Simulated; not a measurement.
# interstitial H in Cd: molecular dynamics, part 2 of 2

Purpose: to see whether the interstitial stays in its void or moves on. The start is relaxed first. Runs: 300 steps of 0.5 fs under a Langevin thermostat at 1200 K; 300 steps of 0.5 fs at constant energy, with velocities drawn for 1680 K. The host cell (hcp) has 12 atoms; the extra atom is the last.

DFT LDA, plane waves, PAW, scalar-relativistic, no spin polarisation.

**7. Run 2**

300 steps of 0.5 fs at constant energy, with velocities drawn for 1680 K, starting from the last frame of an earlier run, with new velocities.

File input.yaml:

```yaml
crystal:
  lattice:
    - [5.96, 0.0, 0.0]
    - [-4.47, 7.742267, 0.0]
    - [0.0, 0.0, 5.62028]
  atoms:
    - { symbol: Cd, position: [0.07357056, -0.00549161, 0.00581838] }
    - { symbol: Cd, position: [0.12275494, 0.18389238, 0.4135079] }
    - { symbol: Cd, position: [-0.0509025, 0.32416349, 0.00440588] }
    - { symbol: Cd, position: [0.10324041, 0.51951489, 0.47310413] }
    - { symbol: Cd, position: [-0.03124797, 0.63519405, 0.07009782] }
    - { symbol: Cd, position: [0.14085544, 0.85416954, 0.54827353] }
    - { symbol: Cd, position: [0.52368152, -0.0095182, 0.01746343] }
    - { symbol: Cd, position: [0.62040743, 0.22331706, 0.42503442] }
    - { symbol: Cd, position: [0.47053076, 0.32790096, -0.08642474] }
    - { symbol: Cd, position: [0.62307413, 0.58200835, 0.47856601] }
    - { symbol: Cd, position: [0.48795016, 0.65716895, 0.01168858] }
    - { symbol: Cd, position: [0.6598011, 0.88975472, 0.51559564] }
    - { symbol: H, position: [-0.05237521, 0.29583651, 0.69670629] }
basis:
  ecutwfc: 420.0
kpoints:
  mp_grid: { grid: [3, 2, 3] }
hamiltonian:
  xc: lda
scf:
  occupations: { method: fermi_dirac, width: 0.1 }
  lower_state_search: "off"
md:
  timestep: 0.5
  n_steps: 300
  ensemble: nve
  temperature: 1680.0
  initial_velocities: maxwell_boltzmann
  seed: 933567
```

Launch:

```
$ dft run input.yaml --threads 4 --pin off --max-ram 10240MiB --backend cpu --events-out ev --progress --plain --runs-dir out
```

Standard output, shortened:

```text
Warning: md: disabling space-group detection — thermal motion breaks the input geometry's symmetry, so no spatial operation reduces the k-mesh or symmetrises the density; time reversal is kept, so that k and −k are solved as one point where they differ and the mesh holds both, and exact [...]
Warning: RAYON_NUM_THREADS=4 ignored (pool sized by the plan → 4); use --threads N
[...]
Pseudopotentials: kind: paw
Pseudopotential: Cd, paw, valence charge 20, recommended cutoff 420 eV (normal), Cd.paw
Pseudopotential: H, paw, valence charge 1, recommended cutoff 420 eV (normal), H.paw
Functional definition: SPW92
[...]
Crystal: 13 atoms, lattice volume = 259.342 Å³
Basis set: ecut = 420 eV, 5051 PW (Γ)
Bands: 145, of which v1, the nominal top of the filled ones, is band 121 counted from 1 (120 counted from 0)
Symmetry: 1 space group operations
k-points: 10 of 18 (time reversal used)
[...]
SCF iter   1: F=—  HF=-97428.332770 eV  |F-HF|=—  |Δ(HF+E_count)|=         —  Δρ=1.04e-2  dr2=2.30e-1  ethr=1.77e-3  ⟨swp⟩=5.1  Hψ=4642  notcnv=0  defer=57
[...]
md step     0: t =     0.00 fs  T =  1680.0 K  F+E_penalty+E_count = -97428.26007482 eV  E_kin = 2.605882 eV  conserved = -97425.65419324 eV  (9 SCF iters)
[...]
md step    10: t =     5.00 fs  T =  1677.7 K  F+E_penalty+E_count = -97428.25643758 eV  E_kin = 2.602349 eV  conserved = -97425.65408843 eV  (6 SCF iters)
[...]
md step    20: t =    10.00 fs  T =  1595.8 K  F+E_penalty+E_count = -97428.12933304 eV  E_kin = 2.475315 eV  conserved = -97425.65401817 eV  (6 SCF iters)
[...]
md step    30: t =    15.00 fs  T =  1510.5 K  F+E_penalty+E_count = -97427.99687459 eV  E_kin = 2.342899 eV  conserved = -97425.65397608 eV  (6 SCF iters)
[...]
md step    40: t =    20.00 fs  T =  1463.6 K  F+E_penalty+E_count = -97427.92418808 eV  E_kin = 2.270200 eV  conserved = -97425.65398791 eV  (6 SCF iters)
md step    41: t =    20.50 fs  T =  1461.4 K  F+E_penalty+E_count = -97427.92077108 eV  E_kin = 2.266777 eV  conserved = -97425.65399444 eV  (3 SCF iters)
```

**8. More of the same log: dynamics from the last frame of the run before**

The log, continued, shortened:

```text
md step    42: t =    21.00 fs  T =  1459.4 K  F+E_penalty+E_count = -97427.91774961 eV  E_kin = 2.263749 eV  conserved = -97425.65400077 eV  (2 SCF iters)
[...]
md step    62: t =    31.00 fs  T =  1386.0 K  F+E_penalty+E_count = -97427.80400626 eV  E_kin = 2.149856 eV  conserved = -97425.65415058 eV  (3 SCF iters)
[...]
md step    82: t =    41.00 fs  T =  1225.0 K  F+E_penalty+E_count = -97427.55427520 eV  E_kin = 1.900054 eV  conserved = -97425.65422128 eV  (3 SCF iters)
[...]
md step   102: t =    51.00 fs  T =  1056.7 K  F+E_penalty+E_count = -97427.29328047 eV  E_kin = 1.639134 eV  conserved = -97425.65414602 eV  (3 SCF iters)
[...]
md step   299: t =   149.50 fs  T =  1214.3 K  F+E_penalty+E_count = -97427.53757535 eV  E_kin = 1.883560 eV  conserved = -97425.65401523 eV  (3 SCF iters)
[...]
md step   300: t =   150.00 fs  T =  1217.4 K  F+E_penalty+E_count = -97427.54232909 eV  E_kin = 1.888306 eV  conserved = -97425.65402298 eV  (7 SCF iters)
SCF converged after 7 iterations
Free energy (F): -97427.542329 eV
[...]
E sigma→0 (E₀):  -97427.469453 eV
Entropy (-TS):   -0.145753 eV (-11.212 meV/atom)
Fermi energy:    14.539407 eV
[...]
--- Forces (eV/Å), atoms counted from 1 ---
  atom   1  Cd     0.63405189     0.02651966     0.41278776
  atom   2  Cd    -1.09436925     0.88865414    -0.68129197
  atom   3  Cd     0.06557589     0.02301832    -0.19001109
  atom   4  Cd     0.40407776    -0.16830837     0.09903975
  atom   5  Cd    -0.01310350     0.10947659    -0.25974464
  atom   6  Cd     0.93117504    -0.29522810     0.01951539
  atom   7  Cd    -0.89040805     0.37530862     0.21211151
  atom   8  Cd     0.22510339     0.25781659     0.01293658
[...]
--- MD trajectory: 300 steps, t = 0.0 → 150.0 fs ---
  final state: T = 1217.4 K   F+E_penalty+E_count = -97427.54232909 eV   E_kin = 1.888306 eV
  conserved energy: peak-to-peak 5.435e-4 eV (4.181e-5 eV/atom) over 150.0 fs
```

It took 10 min on 4 threads of Intel Xeon 6975P-C (Granite Rapids), shared host; peak memory 1.4 GiB.

**9. Frames and traces**

The trajectory, every 12 steps (energies from step 0); msd is the mean square displacement from the start, the centre of mass held:

```tsv
time (fs)	T (K)	potential energy change (meV/atom)	total energy change (meV/atom)	msd H (Å²)	msd Cd (Å²)
0.0	1680	0.0	0.00	0.000	0.000
6.0	1664	1.9	0.01	0.075	0.001
12.0	1560	14.4	0.01	0.225	0.005
18.0	1476	24.3	0.02	0.258	0.011
24.0	1450	27.5	0.01	0.133	0.019
30.0	1403	33.0	0.00	0.071	0.029
36.0	1258	50.3	0.02	0.220	0.041
42.0	1215	55.5	-0.01	0.450	0.053
48.0	1047	75.6	0.03	0.683	0.067
54.0	1065	73.4	-0.01	0.505	0.081
60.0	957	86.3	0.02	0.330	0.095
66.0	926	90.0	0.01	0.241	0.108
72.0	870	96.6	0.02	0.317	0.122
78.0	834	100.9	0.01	0.583	0.134
84.0	806	104.3	0.01	1.056	0.145
90.0	802	104.8	0.01	1.635	0.155
96.0	815	103.2	0.01	2.286	0.164
102.0	797	105.4	0.02	2.998	0.172
108.0	814	103.4	0.02	3.630	0.178
114.0	873	96.3	0.02	4.114	0.183
120.0	970	84.7	0.01	4.451	0.188
126.0	1001	81.0	0.01	4.860	0.192
132.0	989	82.4	0.00	5.395	0.195
138.0	1025	78.2	0.01	5.302	0.199
144.0	1175	60.3	0.01	4.418	0.202
150.0	1217	55.2	0.01	3.505	0.205
```

time (fs), T (K) and a bar:
```
      0.0       1680 ##############################
      6.5       1656 #############################
     13.0       1542 #########################
     19.5       1466 #######################
     26.0       1441 ######################
     32.5       1351 ###################
     39.0       1230 ###############
     45.5       1117 ###########
     52.0       1066 #########
     58.5        981 ######
     65.0        932 #####
     71.5        875 ###
     78.5        833 #
     85.0        800 
     91.5        810 
     98.0        808 
    104.5        799 
    111.0        838 #
    117.5        929 ####
    124.0       1001 #######
    130.5       1004 #######
    137.0        991 #######
    143.5       1169 #############
    150.0       1217 ##############
```

**10. Frames from the trajectory**

Positions (Å) and forces (eV/Å):

```xyz
13
Lattice="5.960 0.000 0.000 -4.470 7.742 0.000 0.000 0.000 5.620" Properties=species:S:1:pos:R:3:forces:R:3 pbc="T T T" time_fs=19.0 T=1469 dE=0.3275
Cd    0.469   -0.098   -0.027   -0.509   -0.298   -0.102
Cd   -0.152    1.392    2.347    0.885    0.005    0.092
Cd   -1.684    2.577    0.114    0.685   -0.327   -0.951
Cd   -1.638    4.111    2.637   -0.195    0.140    0.699
Cd   -3.102    4.780    0.395   -0.221    1.185   -0.540
Cd   -2.965    6.631    3.127   -0.179    0.408    0.105
Cd    3.281   -0.010    0.110    0.148   -0.716   -0.489
Cd    2.771    1.631    2.315   -0.819   -0.086    0.672
Cd    1.249    2.596   -0.476    0.153   -0.312   -0.463
Cd    1.066    4.595    2.655    0.992   -1.348    0.453
Cd    0.014    5.064    0.056   -0.347    0.455   -0.491
Cd   -0.164    6.852    2.921   -0.429    0.601    0.508
H    -1.421    2.150    3.492   -0.164    0.294    0.507
13
Lattice="5.960 0.000 0.000 -4.470 7.742 0.000 0.000 0.000 5.620" Properties=species:S:1:pos:R:3:forces:R:3 pbc="T T T" time_fs=37.5 T=1237 dE=0.6875
Cd    0.460   -0.161   -0.088   -0.223    0.051    0.190
Cd   -0.190    1.364    2.376    0.677    0.074    0.215
Cd   -1.597    2.633    0.177    0.363   -0.602    0.400
Cd   -1.577    4.201    2.636   -0.710   -0.289    0.448
Cd   -3.183    4.680    0.380    0.003    1.541   -0.225
Cd   -2.957    6.660    3.174   -0.588    0.148   -0.105
Cd    3.400    0.031    0.106   -0.145   -0.851   -0.765
Cd    2.818    1.534    2.263   -0.857    0.300    0.796
Cd    1.167    2.643   -0.481    0.445   -1.061   -0.620
Cd    1.051    4.643    2.636    1.454   -1.178    0.621
Cd    0.046    5.056    0.032   -0.605    1.016   -0.396
Cd   -0.292    6.834    2.959    0.183    0.772    0.528
H    -1.453    2.746    4.092    0.003    0.080   -1.086
13
Lattice="5.960 0.000 0.000 -4.470 7.742 0.000 0.000 0.000 5.620" Properties=species:S:1:pos:R:3:forces:R:3 pbc="T T T" time_fs=56.0 T=1034 dE=1.0021
Cd    0.444   -0.223   -0.144   -0.118    0.373    0.648
Cd   -0.208    1.337    2.411    0.748   -0.002    0.222
Cd   -1.499    2.673    0.232   -0.125   -0.537    0.003
Cd   -1.536    4.288    2.642   -1.001   -0.543    0.222
Cd   -3.263    4.624    0.358    0.581    1.306   -0.029
Cd   -2.966    6.694    3.217   -1.087   -0.050   -0.456
Cd    3.515    0.048    0.081   -0.355   -0.690   -0.736
Cd    2.839    1.445    2.234   -1.005    0.719    0.675
Cd    1.098    2.660   -0.503    0.717   -1.460   -0.783
Cd    1.077    4.657    2.634    1.367   -0.808    0.623
Cd    0.060    5.075   -0.003   -0.828    1.167   -0.258
Cd   -0.413    6.837    3.011    1.223    0.463    0.349
H    -1.648    2.932    4.058   -0.116    0.062   -0.481
13
Lattice="5.960 0.000 0.000 -4.470 7.742 0.000 0.000 0.000 5.620" Properties=species:S:1:pos:R:3:forces:R:3 pbc="T T T" time_fs=75.0 T=848 dE=1.2903
Cd    0.424   -0.275   -0.181   -0.040    0.616    1.168
Cd   -0.204    1.310    2.454    0.687    0.054    0.223
Cd   -1.402    2.699    0.283   -0.978   -0.254   -0.387
Cd   -1.524    4.368    2.650   -0.903   -0.949    0.231
Cd   -3.327    4.605    0.335    1.053    0.773   -0.058
Cd   -3.008    6.727    3.248   -1.165   -0.219   -0.916
Cd    3.622    0.046    0.034   -0.655   -0.124   -0.148
Cd    2.831    1.375    2.224   -0.815    1.175    0.494
Cd    1.048    2.634   -0.550    1.008   -1.226   -0.864
Cd    1.144    4.647    2.649    0.695   -0.564    0.469
Cd    0.049    5.128   -0.047   -0.931    0.573   -0.167
Cd   -0.500    6.854    3.075    2.057    0.019    0.006
H    -2.184    2.572    3.706   -0.014    0.127   -0.051
13
Lattice="5.960 0.000 0.000 -4.470 7.742 0.000 0.000 0.000 5.620" Properties=species:S:1:pos:R:3:forces:R:3 pbc="T T T" time_fs=94.0 T=817 dE=1.3382
Cd    0.403   -0.308   -0.182    0.301    0.738    1.597
Cd   -0.180    1.284    2.503    0.353    0.131    0.059
Cd   -1.334    2.717    0.326   -1.199   -0.143    0.048
Cd   -1.539    4.421    2.663   -0.493   -0.758    0.051
Cd   -3.359    4.610    0.309    1.011    0.384   -0.259
Cd   -3.083    6.754    3.249   -0.537   -0.293   -1.287
Cd    3.708    0.040   -0.018   -1.125    0.806    0.636
Cd    2.796    1.337    2.226   -0.643    0.933   -0.030
Cd    1.030    2.570   -0.624    1.195   -0.761   -0.739
Cd    1.233    4.619    2.680   -0.017   -0.471    0.307
Cd    0.010    5.199   -0.096   -0.698   -0.324    0.041
Cd   -0.526    6.873    3.138    1.861   -0.223   -0.545
H    -2.717    2.889    3.191   -0.011   -0.019    0.122
13
Lattice="5.960 0.000 0.000 -4.470 7.742 0.000 0.000 0.000 5.620" Properties=species:S:1:pos:R:3:forces:R:3 pbc="T T T" time_fs=112.5 T=854 dE=1.2819
Cd    0.392   -0.320   -0.136    0.823    0.627    1.540
Cd   -0.146    1.264    2.553   -0.257    0.403   -0.221
Cd   -1.302    2.731    0.369   -0.928   -0.076    0.208
Cd   -1.568    4.449    2.678   -0.084   -0.680   -0.067
Cd   -3.362    4.627    0.276    0.711    0.229   -0.336
Cd   -3.173    6.772    3.215    0.204   -0.150   -1.086
Cd    3.758    0.058   -0.049   -1.541    1.459    1.161
Cd    2.742    1.327    2.227   -0.249    0.956   -0.128
Cd    1.047    2.485   -0.716    0.985   -0.334   -0.298
Cd    1.321    4.577    2.719   -0.502   -0.509    0.120
Cd   -0.048    5.258   -0.142   -0.346   -1.114    0.252
Cd   -0.498    6.884    3.184    1.190   -0.367   -1.144
H    -3.241    3.216    3.160   -0.006   -0.444   -0.001
13
Lattice="5.960 0.000 0.000 -4.470 7.742 0.000 0.000 0.000 5.620" Properties=species:S:1:pos:R:3:forces:R:3 pbc="T T T" time_fs=131.0 T=1000 dE=1.0540
Cd    0.405   -0.312   -0.047    0.964    0.377    1.010
Cd   -0.121    1.255    2.596   -1.195    0.586   -0.594
Cd   -1.296    2.742    0.417   -0.349   -0.028    0.084
Cd   -1.599    4.458    2.692    0.191   -0.506   -0.053
Cd   -3.343    4.651    0.234    0.358    0.057   -0.210
Cd   -3.258    6.784    3.149    0.681   -0.308   -0.501
Cd    3.764    0.117   -0.048   -1.514    1.270    1.057
Cd    2.682    1.342    2.222    0.577   -0.058   -0.738
Cd    1.091    2.391   -0.816    0.116    0.047    1.134
Cd    1.394    4.520    2.761   -0.637   -0.382   -0.158
Cd   -0.117    5.286   -0.181   -0.107   -1.315    0.392
Cd   -0.434    6.885    3.197    0.463   -0.252   -1.288
H    -3.845    2.610    3.344    0.453    0.513   -0.134
13
Lattice="5.960 0.000 0.000 -4.470 7.742 0.000 0.000 0.000 5.620" Properties=species:S:1:pos:R:3:forces:R:3 pbc="T T T" time_fs=150.0 T=1217 dE=0.7177
Cd    0.445   -0.294    0.075    0.634    0.026    0.413
Cd   -0.129    1.265    2.623   -1.094    0.889   -0.681
Cd   -1.301    2.753    0.469    0.066    0.023   -0.190
Cd   -1.625    4.452    2.704    0.404   -0.168    0.099
Cd   -3.313    4.678    0.184   -0.013    0.110   -0.260
Cd   -3.324    6.788    3.066    0.931   -0.295    0.019
Cd    3.726    0.214   -0.017   -0.890    0.375    0.212
Cd    2.633    1.359    2.200    0.225    0.258    0.013
Cd    1.145    2.295   -0.890    0.516    0.367    0.846
Cd    1.450    4.450    2.800   -0.931   -0.445   -0.155
Cd   -0.191    5.276   -0.210    0.002   -0.795    0.391
Cd   -0.354    6.879    3.173    0.028   -0.120   -0.791
H    -3.154    3.043    3.123    0.122   -0.224    0.084
```

Reading of run 2. The temperature starts at 1680 K and averages 921 K in the second half, where it ranges from 793 to 1217 K. The total energy strays from its start by at most 0.03 meV/atom, under 0.1 % of the mean kinetic energy, which is good for a step of 0.5 fs. By the end 1 of 13 atoms (1 H) stand more than 1.86 Å from where they began, which a hop, a wide rattle in a roomy site or the turn of a group can give. The interstitial H13 strays up to 2.35 Å from where this run began and ends 1.87 Å from it (the host's drift taken out).

**11. Outcome**

This closing draws on all 2 parts.

| quantity | value |
| --- | --- |
| relaxation of the start | 4 moves, 0.385 eV lower |
| run 1: length | 300 steps of 0.5 fs |
| run 1: temperature, first and last step | 1108 and 883 K |
| run 1: temperature, second half | mean 914 K, from 722 to 1139 K |
| run 1: potential energy, second half | +90 meV/atom from this run's first step |
| run 1: mean square displacement, second half | H 0.391, Cd 0.090 Å² |
| run 2: length | 300 steps of 0.5 fs |
| run 2: temperature, first and last step | 1680 and 1217 K |
| run 2: temperature, second half | mean 921 K, from 793 to 1217 K |
| run 2: potential energy, second half | +91 meV/atom from this run's first step |
| run 2: largest change of the total energy | 0.03 meV/atom |
| run 2: mean square displacement, second half | H 3.4, Cd 0.177 Å² |

What this shows: Mean temperatures of the second halves: 914 K, 921 K. In the last run: the interstitial H13 strays up to 2.35 Å from where this run began and ends 1.87 Å from it (the host's drift taken out). 150 fs on 13 atoms is far too short and small for converged averages. The nuclei move classically, without zero-point motion, which matters most for hydrogen. The cell holds an odd number of electrons and spin is off, so an unpaired electron is smeared over both spins.
